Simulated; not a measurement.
The same calculation of CH8O2Si2, SMILES C[SiH](O)[SiH2]O as a Python script and as an input file (the DFT code, driven from Python).

`energy_ch8o2si2.py`
```python
"""Single point of CH8O2Si2."""

import dft

system = (
    dft.Crystal.molecule()
    .atom("C", (-1.7335, 0.2179, 1.0245))
    .atom("Si", (-0.3051, 0.7233, -0.0671))
    .atom("O", (0.7459, 1.8255, 0.7098))
    .atom("Si", (0.8757, -1.1604, -0.7656))
    .atom("O", (2.3468, -0.7497, -1.3454))
    .atom("H", (-2.2918, 1.0593, 1.3449))
    .atom("H", (-1.3926, -0.2917, 1.9159))
    .atom("H", (-2.4104, -0.4631, 0.461))
    .atom("H", (-0.7986, 1.3904, -1.2962))
    .atom("H", (1.2851, 1.4687, 1.3904))
    .atom("H", (1.0547, -2.0657, 0.3982))
    .atom("H", (0.143, -1.9159, -1.8115))
    .atom("H", (2.366, 0.0002, -1.9936))
)

calculation = system.calculation().basis(gaussian="def2-SVPD").functional("PBE0")
res = calculation.run()
r = res.report

print(f"E = {r['free_energy_ev']:.6f} eV = {r['free_energy_ev'] / 27.211386246:.7f} Ha")
print("converged:", r["converged"], " doubts:", r["published_state_doubts"] or "none")
```

```console
$ python energy_ch8o2si2.py
E = -20998.121827 eV = -771.6667441 Ha
converged: True  doubts: none
```

`input.yaml`:
```yaml
crystal:
  periodic: [false, false, false]
  atoms:
    - { symbol: C, position_ang: [-1.7335, 0.2179, 1.0245] }
    - { symbol: Si, position_ang: [-0.3051, 0.7233, -0.0671] }
    - { symbol: O, position_ang: [0.7459, 1.8255, 0.7098] }
    - { symbol: Si, position_ang: [0.8757, -1.1604, -0.7656] }
    - { symbol: O, position_ang: [2.3468, -0.7497, -1.3454] }
    - { symbol: H, position_ang: [-2.2918, 1.0593, 1.3449] }
    - { symbol: H, position_ang: [-1.3926, -0.2917, 1.9159] }
    - { symbol: H, position_ang: [-2.4104, -0.4631, 0.461] }
    - { symbol: H, position_ang: [-0.7986, 1.3904, -1.2962] }
    - { symbol: H, position_ang: [1.2851, 1.4687, 1.3904] }
    - { symbol: H, position_ang: [1.0547, -2.0657, 0.3982] }
    - { symbol: H, position_ang: [0.143, -1.9159, -1.8115] }
    - { symbol: H, position_ang: [2.366, 0.0002, -1.9936] }
basis:
  gaussian: { orbitals: def2-SVPD }
hamiltonian:
  xc: pbe0
```

Launched from the shell:
```console
$ dft run input.yaml --threads 1 --pin off --max-ram 4096MiB --backend cpu --events-out ev --progress --plain --runs-dir out
Engine: dft, aarch64-unknown-linux-gnu
Functional definition: PBE0
  parameter a = 0.25
  parameter kappa = 0.804
  parameter beta = 0.06672455060314922
  exchange = (1 - a)*pbe_x(kappa = kappa, mu = beta*pi^2/3) + a*exact_x
  correlation = pbe_c(beta = beta)
1541 factors; their error is unknown
mean field evaluation 1: about -20986.7143 eV, gradient 7.8e1 eV
mean field evaluation 2: about -20967.8263 eV, gradient 1.2e2 eV
mean field evaluation 4: about -20997.9236 eV, gradient 5.2e0 eV
mean field evaluation 8: about -20997.9863 eV, gradient 1.1e-1 eV
mean field evaluation 16: about -20998.1218 eV, gradient 6.2e-5 eV
mean field -20998.12178272 eV, -771.6667424770 hartree, gradient 6.2e-5 eV, S^2 0.000000; 0 other end points of the search recorded, 0 dependent functions left out
reference -20998.12182686 eV, -771.6667440988 hartree; 29, 29 occupied and 149, 149 virtual orbitals, 1541 factors
Total energy: -20998.12182686 eV, -771.6667440988 hartree
```

Reading the output:
- Total energies depend on the basis set; only differences at equal settings carry meaning.
- The geometry is a force-field or estimated start, not a minimum of this method, and the basis set is short of its limit.
- Wall time of the script: 7.1 s on 1 thread of Arm Neoverse V2, with other jobs on the host, peak memory 0.41 GiB.

(A comment or docstring line of the script was reworded after the run, the code is as it ran; lines on the test bed's own set-up are left out of the output.)
